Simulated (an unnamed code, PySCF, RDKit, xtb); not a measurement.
# CH2Cl2FIn: a search for the lowest isomer

Only the formula CH2Cl2FIn is given. Aim: find the structure of lowest free energy at 298.15 K, then its properties.

Plan: many cheap relaxations first (GFN2-xTB), then density-functional screening, relaxation at PBE0-D3(BJ)/def2-SVP, vibrations and a final energy. The numbers are computed, not measured.

6 further runs of the same task are left out: 6 set aside as unsound or not needed.

**1. Drawing up candidates**

All bonding patterns within simple valence rules are listed by program: one Lewis structure each, at most two rings and one unusual centre or charged pair. O–O, O–halogen and N–halogen bonds and N–N–N chains are not drawn. That gives 6 candidates.

```csv
label,SMILES,spin
c093,[F][InH][CH](Cl)Cl,singlet
c290,[CH2+][In-]([F])([Cl])[Cl],singlet
c461,F[C](Cl)(Cl)[InH2],singlet
c500,[F][In]([Cl])[CH2]Cl,singlet
c684,F[C@H](Cl)[InH][Cl],singlet
c950,F[CH2][In]([Cl])[Cl],singlet
```

Candidates are built by distance geometry, with a force field where one applies, in up to four conformers (letters a to d). 6 starts with atoms placed at random are added, to find patterns that the rules miss.

**2. Search with GFN2-xTB**

All 24 starts are relaxed the same way. One of them, c500b (enumerated, embedded by distance geometry), in full:

File start.xyz:

```xyz
7
c500b
C     -0.293781     2.367163     1.378012
Cl     0.225684     0.114556    -1.760731
Cl     0.586784     1.139330     2.310227
F     -3.374641     1.986133    -0.543491
In    -1.223982     1.592688    -0.561418
H     -1.299723     2.536345     1.846736
H      0.257360     3.313461     1.411547
```

On the command line:

```console
$ xtb start.xyz --gfn 2 --opt
```

What it wrote (excerpt; [...] marks lines left out):

```text
* xtb version 6.7.1
[...]
          :  # basis functions                  40          :
[...]
          :  # electrons                        30          :
[...]
          :  Hamiltonian                  GFN2-xTB          :
[...]
          :  net charge                          0          :
          :  unpaired electrons                  0          :
[...]
   *** convergence criteria satisfied after 15 iterations ***
[...]
   *** GEOMETRY OPTIMIZATION CONVERGED AFTER 23 ITERATIONS ***
[...]
   *** convergence criteria satisfied after 3 iterations ***
[...]
         ::                     SUMMARY                     ::
         :::::::::::::::::::::::::::::::::::::::::::::::::::::
         :: total energy             -18.286080993170 Eh    ::
         :: gradient norm              0.000869452274 Eh/a0 ::
         :: HOMO-LUMO gap              2.446849759618 eV    ::
         ::.................................................::
         :: SCC energy               -18.332047554534 Eh    ::
         :: -> isotropic ES            0.040966936602 Eh    ::
         :: -> anisotropic ES          0.000894136181 Eh    ::
         :: -> anisotropic XC          0.001686837391 Eh    ::
         :: -> dispersion             -0.004432926737 Eh    ::
         :: repulsion energy           0.045966561363 Eh    ::
         :: add. restraining           0.000000000000 Eh    ::
         :: total charge               0.000000000000 e     ::
         :::::::::::::::::::::::::::::::::::::::::::::::::::::
[...]
        15        2.0000           -0.4256633             -11.5829 (HOMO)
        16                         -0.3357433              -9.1360 (LUMO)
[...]
          | TOTAL ENERGY              -18.286080993170 Eh   |
          | GRADIENT NORM               0.000869452274 Eh/α |
          | HOMO-LUMO GAP               2.446849759618 eV   |
           -------------------------------------------------
[...]
```

**3. Distinct minima at GFN2-xTB**

24 of the 24 relaxations converged; 7 ended on a minimum already found. 17 distinct structures remain:

```csv
label,start,SMILES after,spin,energy (kcal/mol),note
c380,random,[Cl][In].[F][CH2][Cl] ‡,singlet,0.0,loosely bound
c950a,drawn,F[CH2][In]([Cl])[Cl],singlet,20.2,
c290a,drawn,[F][In]([Cl])[CH2]Cl,singlet,26.8,bonds changed
c500b,drawn,[F][In]([Cl])[CH2]Cl,singlet,26.8,
c500d,drawn,[F][In]([Cl])[CH2]Cl,singlet,27.6,
c500a,drawn,[F][In]([Cl])[CH2]Cl,singlet,27.9,
c500c,drawn,[F][In]([Cl])[CH2]Cl,singlet,27.9,
c441,random,[Cl][CH]1[Cl][In]1.[FH] ‡,singlet,44.8,loosely bound
c520,random,[ClH].[F][CH]1[Cl][In]1 ‡,singlet,46.9,loosely bound
c684a,drawn,[F][CH]1[Cl][InH]1[Cl] ‡,singlet,59.1,bonds changed
c684b,drawn,[F][CH]1[Cl][InH]1[Cl] ‡,singlet,59.8,bonds changed
c684d,drawn,F[C@H](Cl)[InH][Cl],singlet,60.4,
c984,random,[F][In]([ClH])[CH][Cl] ‡,singlet,62.5,
c093b,drawn and random,[F][InH][CH]([Cl])[Cl] ‡,singlet,66.0,
c913,random,[F][In]([ClH])[CH][Cl] ‡,singlet,67.0,
c093c,drawn,[F][InH]1[Cl][CH]1[Cl] ‡,singlet,67.7,bonds changed
c461a,drawn,[F][C]1([Cl])[Cl][InH2]1 ‡,singlet,96.9,bonds changed
```

‡ marks the bonded skeleton alone, with all bonds drawn single: no Lewis structure was assigned that passes a check against the bond lengths.

**4. Second filter: single points**

A choice of the minima (the low ones first, few conformers of a pattern, up to a cap) and the lowest that fell apart get a single point at r2SCAN-D4/def2-SVP on the tight-binding geometry, and one at HF/STO-3G for comparison. The lowest singlets are also tried as triplets at the same geometry (label ending in t). The first, c380:

File input.yaml:

```yaml
crystal:
  periodic: [false, false, false]
  atoms:
    - symbol: C
      position_ang: [0.576854, 0.365249, 0.287794]
    - symbol: Cl
      position_ang: [-2.605131, -0.437343, 0.107350]
    - symbol: Cl
      position_ang: [0.872939, -1.338776, 0.575898]
    - symbol: F
      position_ang: [0.593446, 0.563188, -1.065997]
    - symbol: In
      position_ang: [-1.245907, -1.685367, -1.549636]
    - symbol: H
      position_ang: [-0.432255, 0.604738, 0.639861]
    - symbol: H
      position_ang: [1.373384, 0.965391, 0.730850]
basis:
  gaussian: {orbitals: def2-SVP}
hamiltonian: {xc: {name: r2SCAN}, dispersion: d4}
scf: {lower_state_search: off}
output: {orbitals: {seedname: orbitals}}
```

On the command line:

```console
$ dft run input.yaml --threads 1 --pin off --max-ram 2610MiB --events-out events.jsonl --progress --plain --runs-dir runs
```

What it wrote (excerpt; [...] marks lines left out):

```text
Warning: RAYON_NUM_THREADS=1 ignored (pool sized by the plan → 1); use --threads N
Functional definition: r2SCAN
  name "r2SCAN"
[...]
1128 factors; their error is unknown
[...]
mean field -33995.34601700 eV, -1249.3059232514 hartree, gradient 5.0e-6 eV, S^2 0.000000; 0 other end points of the search recorded, 0 dependent functions left out
reference -33995.34602847 eV, -1249.3059236730 hartree; 36, 36 occupied and 64, 64 virtual orbitals, 1128 factors
Total energy: -33995.39849606 eV, -1249.3078518214 hartree
Checks for a lower state left out: stability, starts, cluster_reference, orbital_swaps, neighbouring_geometries, increment
```

It took 2.3 s on 1 thread of Intel Xeon Platinum 8488C (Sapphire Rapids), shared host.


```csv
label,SMILES,spin,GFN2-xTB,HF/STO-3G,r2SCAN-D4/def2-SVP
c950a,F[CH2][In]([Cl])[Cl],singlet,20.2,0.0,0.0
c380,[Cl][In].[F][CH2][Cl] ‡,singlet,0.0,80.2,3.1
c500b,[F][In]([Cl])[CH2]Cl,singlet,26.8,54.9,11.3
c290a,[F][In]([Cl])[CH2]Cl,singlet,26.8,55.1,11.4
c380t,[Cl][In].[F][CH2][Cl] ‡,triplet,–,–,81.3
c950at,F[CH2][In]([Cl])[Cl],triplet,–,–,88.2
c500bt,[F][In]([Cl])[CH2]Cl,triplet,–,–,90.2
```

‡ marks the bonded skeleton alone, with all bonds drawn single: no Lewis structure was assigned that passes a check against the bond lengths.

**5. A second chance for lost patterns**

Their starts are relaxed at r2SCAN-D4/def2-SVP instead (label ending in r). The first, c093ar:

File input.yaml:

```yaml
crystal:
  periodic: [false, false, false]
  atoms:
    - {symbol: C, position_ang: [0.878925, 0.172237, 0.020479]}
    - {symbol: Cl, position_ang: [1.958588, 0.837670, -1.302659]}
    - {symbol: Cl, position_ang: [0.951612, -1.599132, -0.212693]}
    - {symbol: F, position_ang: [-2.520242, 0.419973, 1.192717]}
    - {symbol: In, position_ang: [-1.204746, 1.052010, -0.196952]}
    - {symbol: H, position_ang: [-1.427398, 2.686402, -1.057215]}
    - {symbol: H, position_ang: [1.311942, 0.475770, 1.006436]}
basis:
  gaussian:
    orbitals: def2-SVP
output: {orbitals: {seedname: orbitals}}
hamiltonian:
  xc: r2scan
  dispersion: d4
relax:
  f_tol: 0.01
scf:
  lower_state_search: off
```

On the command line:

```console
$ dft run input.yaml --threads 1 --pin off --max-ram 2610MiB --events-out events.jsonl --progress --plain --runs-dir runs
```

What it wrote (excerpt; [...] marks lines left out):

```text
Warning: RAYON_NUM_THREADS=1 ignored (pool sized by the plan → 1); use --threads N
[...]
Functional definition: r2SCAN
  name "r2SCAN"
[...]
1128 factors; their error is unknown
[...]
mean field -33992.82156087 eV, -1249.2131512000 hartree, gradient 4.2e-6 eV, S^2 0.000000; 0 other end points of the search recorded, 0 dependent functions left out
[...]
reference -33992.82157560 eV, -1249.2131517414 hartree; 36, 36 occupied and 64, 64 virtual orbitals, 1128 factors
[...]
Atom 3 at    -2.057030     0.955150     1.531648 Å, force     0.000892    -0.000242    -0.000553 eV/Å
Atom 4 at    -1.056812     1.168489    -0.151131 Å, force    -0.001182     0.000760    -0.000808 eV/Å
Atom 5 at    -1.868502     1.920326    -1.447327 Å, force     0.000128     0.000418     0.000443 eV/Å
Atom 6 at     1.233695    -0.009166     1.047488 Å, force     0.001090     0.002285    -0.000330 eV/Å
Dipole moment:     0.128784     0.178195    -0.227858 e Å
Checks for a lower state left out: stability, starts, cluster_reference, orbital_swaps, neighbouring_geometries, increment
```

It took 52 s on 1 thread of Intel Xeon Platinum 8488C (Sapphire Rapids), shared host.

Energies at r2SCAN-D4/def2-SVP after that relaxation, from the lowest structure of the screen (which was not relaxed at this level):

```csv
label,SMILES,spin,energy (kcal/mol)
c093ar,[F][InH][CH](Cl)Cl,singlet,50.8
```

[end of part 1 of 3]
